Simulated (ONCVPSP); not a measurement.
# Changing the settings of an ONCV potential for Fr, part 2 of 3

Aim: generate and test one potential in full, then change one design choice at a time and see what happens to hardness, ghosts and transferability.

ONCVPSP 4.0.1.1 (patched build); first potential PBE, scalar-relativistic. Step numbers count through all parts.

### 4 Logarithmic derivatives

Taken from the files of the generation run. The phase is arctan(r·R′/R) of the radial function R, unwrapped, with energies in Ha. A pole is an energy at which the radial function vanishes at the test radius. The pseudo phase is shifted by a multiple of π to meet the all-electron one at the reference energy. Levels narrower than the energy grid can be missing from the poles. The last column is the largest difference on the grid between −0.5 and +0.5 Ha.

```tsv
channel	radius (bohr)	reference (Ha)	poles AE	poles PS	window around the reference with phases within 0.05 rad (Ha)	largest difference near zero (rad)
s	2.95	-0.08	-0.93, 2.12	-0.93, 1.34, 2.36	below 1.2	0.007
p	2.63	-0.45	0.15, 4.38	0.15, 4.38	the whole range	0.000
d	3.00	0.07	-2.10, 0.93, 4.24	0.84, 2.41	-2.1 to 1.0	0.009
```

Phases (rad) along the scan:

```csv
E (Ha),d AE,d PS,p AE,p PS
-2.98,1.408,-1.733,1.359,1.359
-2.54,1.390,-1.750,1.329,1.329
-2.10,-1.713,-1.773,1.283,1.283
-1.66,-1.802,-1.807,1.198,1.198
-1.22,-1.858,-1.863,0.980,0.979
-0.78,-1.972,-1.977,-0.138,-0.138
-0.34,-2.352,-2.361,-1.309,-1.309
0.10,-3.986,-3.986,-1.554,-1.554
0.54,-4.559,-4.570,-1.682,-1.682
0.98,-4.726,-4.771,-1.821,-1.821
1.42,-4.853,-5.240,-2.128,-2.128
1.86,-5.101,-7.635,-3.421,-3.421
2.30,-6.690,-7.827,-4.301,-4.301
2.74,-7.570,-7.926,-4.508,-4.508
3.18,-7.725,-8.069,-4.597,-4.597
3.62,-7.793,-8.855,-4.650,-4.650
4.06,-7.838,-10.644,-4.688,-4.689
4.50,-7.877,-10.850,-4.721,-4.721
4.94,-7.919,-10.922,-4.752,-4.754
```

### 5 Plane-wave cutoff and ghosts

Read off the output, the cutoffs (Ha) at which the residual kinetic energy of the hardest occupied pseudo-wave falls to 1 and 0.1 mHa per electron: 9.6 Ha and 12 Ha.

The program's own ghost test: no bound ghost flagged; GHOST(+) flagged for s at 35.1 eV, p at 195.3 eV.

Cutoff (Ha) at which the first wave of each channel reaches a given error (Ha per electron):

```csv
error,s,p,d
1.0e-02,1.6,6.5,2.0
3.2e-03,3.2,8.2,2.4
1.0e-03,4.2,9.6,2.8
3.2e-04,4.9,10.9,3.4
1.0e-04,5.6,12.0,4.1
3.2e-05,6.6,12.9,5.2
1.0e-05,17.9,13.7,6.7
```

### 6 Changed: local potential polynomial inside 2.20 bohr (lpopt 5, dvloc0 0 Ha)

Fr.dat reads:

```
# ATOM AND REFERENCE CONFIGURATION
# atsym  z   nc   nv     iexc    psfile
  Fr 87.00   13    3        4      upf
#
#   n    l    f
    1    0    2.00
    2    0    2.00
    2    1    6.00
    3    0    2.00
    3    1    6.00
    3    2   10.00
    4    0    2.00
    4    1    6.00
    4    2   10.00
    4    3   14.00
    5    0    2.00
    5    1    6.00
    5    2   10.00
    6    0    2.00
    6    1    6.00
    7    0    1.00
#
# PSEUDOPOTENTIAL AND OPTIMIZATION
# lmax
    2
#
#   l,   rc,      ep,       ncon, nbas, qcut
    0    2.90    0.00    4    9    3.50
    1    2.60    0.00    3    7    5.90
    2    2.95    0.07    4    9    3.80
#
# LOCAL POTENTIAL
# lloc, lpopt,  rc(5),   dvloc0
    4    5    2.20    0.00
#
# VANDERBILT-KLEINMAN-BYLANDER PROJECTORs
# l, nproj, debl
    0    2    1.70
    1    3    1.40
    2    1    2.20
#
# MODEL CORE CHARGE
# icmod, fcfact, rcfact
    0    0.00    0.00
#
# LOG DERIVATIVE ANALYSIS
# epsh1, epsh2, depsh
   -3.00    5.00    0.02
#
# OUTPUT GRID
# rlmax, drl
    6.00    0.01
#
# TEST CONFIGURATIONS
# ncnf
    4
# nvcnf
#   n    l    f
    3
    6    0    2.00
    6    1    6.00
    7    0    0.00
#
    3
    6    0    2.00
    6    1    6.00
    7    0    0.50
#
    4
    6    0    2.00
    6    1    6.00
    7    0    0.00
    7    1    1.00
#
    3
    6    0    1.00
    6    1    6.00
    7    0    1.00
#
```

Run with:

```
oncvpsp.x < Fr.dat > Fr.out
```

The output, Fr.out (without the consistency checks and plot data):

```text
ONCVPSP  (Optimized Norm-Conservinng Vanderbilt PSeudopotential)
scalar-relativistic version 4.0.1.1, modified

[... all-electron levels as in step 2 ...]

Begin loop to  construct optimized pseudo wave functions
and semi-local pseudopoentials for all angular momenta

Calculating optimized projector #   1

 for l=   0

    Fraction of norm inside rc  0.960025
    Optimizing pswf for qcut=   3.51 a_B^-1,  ecut=   6.15 Ha
    Residual kinetic energy error=  3.50D-05 Ha

    Energy error per electron        Cutoff
         Ha          eV             Ha
         0.01000     0.27211        1.64
         0.00100     0.02721        4.19
         0.00010     0.00272        5.55
         0.00001     0.00027       17.90

Calculating optimized projector #   2

 for l=   0

    Fraction of norm inside rc  0.058200
    Optimizing pswf for qcut=   3.51 a_B^-1,  ecut=   6.15 Ha
    Residual kinetic energy error=  3.37D-05 Ha

    Energy error per electron        Cutoff
         Ha          eV             Ha
         0.01000     0.27211        1.20
         0.00100     0.02721        3.60
         0.00010     0.00272        5.42
         0.00001     0.00027        9.82

   Wellstate for l =  1  n =  8
     eigenvalue =   0.9514
     asymptotic potential =   1.4514
     half-point radius =  5.7658

   Wellstate for l =  1  n =  9
     eigenvalue =   2.3514
     asymptotic potential =   2.8514
     half-point radius =  5.1143

Calculating optimized projector #   1

 for l=   1

    Fraction of norm inside rc  0.711753
    Optimizing pswf for qcut=   5.89 a_B^-1,  ecut=  17.36 Ha
    Residual kinetic energy error=  4.50D-08 Ha

    Energy error per electron        Cutoff
         Ha          eV             Ha
         0.01000     0.27211        6.52
         0.00100     0.02721        9.64
         0.00010     0.00272       11.97
         0.00001     0.00027       13.72

Calculating optimized projector #   2

 for l=   1

    Fraction of norm inside rc  0.110294
    Optimizing pswf for qcut=   5.89 a_B^-1,  ecut=  17.36 Ha
    Residual kinetic energy error=  6.69D-08 Ha

    Energy error per electron        Cutoff
         Ha          eV             Ha
         0.01000     0.27211        6.72
         0.00100     0.02721       10.19
         0.00010     0.00272       12.51
         0.00001     0.00027       14.25

Calculating optimized projector #   3

 for l=   1

    Fraction of norm inside rc  0.138331
    Optimizing pswf for qcut=   5.89 a_B^-1,  ecut=  17.36 Ha
    Residual kinetic energy error=  3.53D-07 Ha

    Energy error per electron        Cutoff
         Ha          eV             Ha
         0.01000     0.27211        8.62
         0.00100     0.02721       11.75
         0.00010     0.00272       13.80
         0.00001     0.00027       15.55

   Wellstate for l =  2  n =  6
     eigenvalue =   0.0700
     asymptotic potential =   0.5700
     half-point radius =  5.9607

Calculating optimized projector #   1

 for l=   2

    Fraction of norm inside rc  0.366482
    Optimizing pswf for qcut=   3.80 a_B^-1,  ecut=   7.21 Ha
    Residual kinetic energy error=  4.43D-06 Ha

    Energy error per electron        Cutoff
         Ha          eV             Ha
         0.01000     0.27211        1.95
         0.00100     0.02721        2.82
         0.00010     0.00272        4.08
         0.00001     0.00027        6.67

Construct Vanderbilt / Kleinmman-Bylander projectors

B matrix Hermiticity error, ll=   0
   1   2    5.2643E-05

  Orthonormal projector coefficients  3.3273E+00  6.1267E-01

B matrix Hermiticity error, ll=   1
   1   2   -1.0365E-04
   1   3    1.9332E-04
   2   3    7.4452E-05

  Orthonormal projector coefficients  5.4160E+00  8.4144E-01  8.3444E-02

Pseudoatom total energy  -19.321682

Diagnostic tests using Vanderbilt-Kleinman-Bylander pseudopotentials
  1 or more projectors used as specified by nproj input data

   l    rcore       rmatch      e in        delta e   norm test  slope test

   0   2.9148514   3.0033526  -1.0457281   0.0000004   1.0000942   1.0000895
   0   2.9148514   3.0033526  -0.0797274   0.0000004   1.0000147   1.0000123

   1   2.6016854   2.6806782  -0.4486336  -0.0000014   1.0000642   1.0000703
   1   2.6016854   2.6806782   0.9513664   0.0000141   1.0001966   1.0001966
   1   2.6016854   2.6806782   2.3513664   0.0000486   1.0002257   1.0002257

   2   2.9676341   3.0577379   0.0700000   0.0000010   1.0000008   1.0000008

 Testing for bound ghosts
   n   l    E NL Schr. Eq   E Basis Diag.   E Cutoff

   1   0       -1.045728       -1.045728     41.33
   2   0       -0.079727       -0.061569     41.33

   2   1       -0.448635       -0.448563     44.72

   3   2       -0.008115        0.015844     38.96

 Testing for highly-localized positive-energy ghosts
       l    <radius>/rc     E Basis Diag.   E Cutoff

       0        0.741839        1.869951     41.33  WARNING - GHOST(+)

       1        0.993393        8.284563     44.72  WARNING - GHOST(+)

Test configuration 0

   n   l     f        eae           eps        diff
   1   0  2.0000-3727.12866020
   2   0  2.0000 -681.82246251
   2   1  6.0000 -576.06114820
   3   0  2.0000 -168.18515106
   3   1  6.0000 -138.39292918
   3   2 10.0000 -110.38571366
   4   0  2.0000  -40.69153879
   4   1  6.0000  -30.94518012
   4   2 10.0000  -20.40946043
   4   3 14.0000   -8.97318746
   5   0  2.0000   -8.15046751
   5   1  6.0000   -5.27514736
   5   2 10.0000   -2.11750101
   6   0  2.0000   -1.04572810   -1.04572768    4.17D-07
   6   1  6.0000   -0.44863360   -0.44863503   -1.43D-06
   7   0  1.0000   -0.07972738   -0.07972699    3.89D-07

    Total energies and differences
      AE_ref= -2.42585996D+04  AE_tst= -2.42585996D+04  dif=  0.00D+00
      PS_ref= -1.93216820D+01  PS_tst= -1.93216820D+01  dif= -4.26D-14
      PSP excitation error=  4.26D-14

Test configuration 1

   n   l     f        eae           eps        diff
   1   0  2.0000-3727.32409134
   2   0  2.0000 -682.01783622
   2   1  6.0000 -576.25650501
   3   0  2.0000 -168.38054762
   3   1  6.0000 -138.58832229
   3   2 10.0000 -110.58110836
   4   0  2.0000  -40.88690573
   4   1  6.0000  -31.14053488
   4   2 10.0000  -20.60480503
   4   3 14.0000   -9.16852902
   5   0  2.0000   -8.34564629
   5   1  6.0000   -5.47022407
   5   2 10.0000   -2.31235274
   6   0  2.0000   -1.23991364   -1.24032995   -4.16D-04
   6   1  6.0000   -0.63997185   -0.63995726    1.46D-05

    Total energies and differences
      AE_ref= -2.42585996D+04  AE_tst= -2.42584513D+04  dif=  1.48D-01
      PS_ref= -1.93216820D+01  PS_tst= -1.91733919D+01  dif=  1.48D-01
      PSP excitation error= -7.88D-07

Test configuration 2

   n   l     f        eae           eps        diff
   1   0  2.0000-3727.22023978
   2   0  2.0000 -681.91402233
   2   1  6.0000 -576.15270152
   3   0  2.0000 -168.27672063
   3   1  6.0000 -138.48449747
   3   2 10.0000 -110.47728251
   4   0  2.0000  -40.78309841
   4   1  6.0000  -31.03673531
   4   2 10.0000  -20.50101194
   4   3 14.0000   -9.06473795
   5   0  2.0000   -8.24195977
   5   1  6.0000   -5.36660207
   5   2 10.0000   -2.20887286
   6   0  2.0000   -1.13689705   -1.13705732   -1.60D-04
   6   1  6.0000   -0.53878084   -0.53877698    3.85D-06
   7   0  0.5000   -0.14720391   -0.14719618    7.73D-06

    Total energies and differences
      AE_ref= -2.42585996D+04  AE_tst= -2.42585432D+04  dif=  5.64D-02
      PS_ref= -1.93216820D+01  PS_tst= -1.92653146D+01  dif=  5.64D-02
      PSP excitation error= -2.72D-06

Test configuration 3

   n   l     f        eae           eps        diff
   1   0  2.0000-3727.18342859
   2   0  2.0000 -681.87724762
   2   1  6.0000 -576.11591103
   3   0  2.0000 -168.24000207
   3   1  6.0000 -138.44777689
   3   2 10.0000 -110.44056201
   4   0  2.0000  -40.74639883
   4   1  6.0000  -31.00003314
   4   2 10.0000  -20.46430839
   4   3 14.0000   -9.02803675
   5   0  2.0000   -8.20525668
   5   1  6.0000   -5.32986885
   5   2 10.0000   -2.17209042
   6   0  2.0000   -1.10025490   -1.10060740   -3.52D-04
   6   1  6.0000   -0.50129179   -0.50128496    6.83D-06
   7   1  1.0000   -0.04676825   -0.04676832   -6.53D-08

    Total energies and differences
      AE_ref= -2.42585996D+04  AE_tst= -2.42585406D+04  dif=  5.90D-02
      PS_ref= -1.93216820D+01  PS_tst= -1.92626517D+01  dif=  5.90D-02
      PSP excitation error=  1.32D-05

Test configuration 4

   n   l     f        eae           eps        diff
   1   0  2.0000-3727.55552944
   2   0  2.0000 -682.24652312
   2   1  6.0000 -576.48512674
   3   0  2.0000 -168.60891491
   3   1  6.0000 -138.81665944
   3   2 10.0000 -110.80939628
   4   0  2.0000  -41.11451776
   4   1  6.0000  -31.36793746
   4   2 10.0000  -20.83198665
   4   3 14.0000   -9.39558930
   5   0  2.0000   -8.56912105
   5   1  6.0000   -5.69197585
   5   2 10.0000   -2.52765260
   6   0  1.0000   -1.41137547   -1.42563263   -1.43D-02
   6   1  6.0000   -0.78066971   -0.78342915   -2.76D-03
   7   0  1.0000   -0.27794790   -0.27853834   -5.90D-04

    Total energies and differences
      AE_ref= -2.42585996D+04  AE_tst= -2.42573756D+04  dif=  1.22D+00
      PS_ref= -1.93216820D+01  PS_tst= -1.80900712D+01  dif=  1.23D+00
      PSP excitation error= -7.56D-03
```

It took 6.8 s on 1 thread of Neoverse-N1, shared host.

The tests as a table, with energies relative to 6s2 6p6 7s1.

| valence configuration | charge | ΔE all-electron (eV) | error AE − PS (meV) |
| --- | --- | --- | --- |
| 6s2 6p6 7s0 | +1 | 4.035 | 0.0 |
| 6s2 6p6 7s0.5 | +0.5 | 1.534 | -0.1 |
| 6s2 6p6 7s0 7p1 | 0 | 1.607 | +0.4 |
| 6s1 6p6 7s1 | +1 | 33.308 | -206 |

Against the first potential, the loose cutoff stays at 9.6 Ha, the largest test error goes from -205 to -206 meV and there is no bound ghost.

(Part 2 of 3 ends here.)
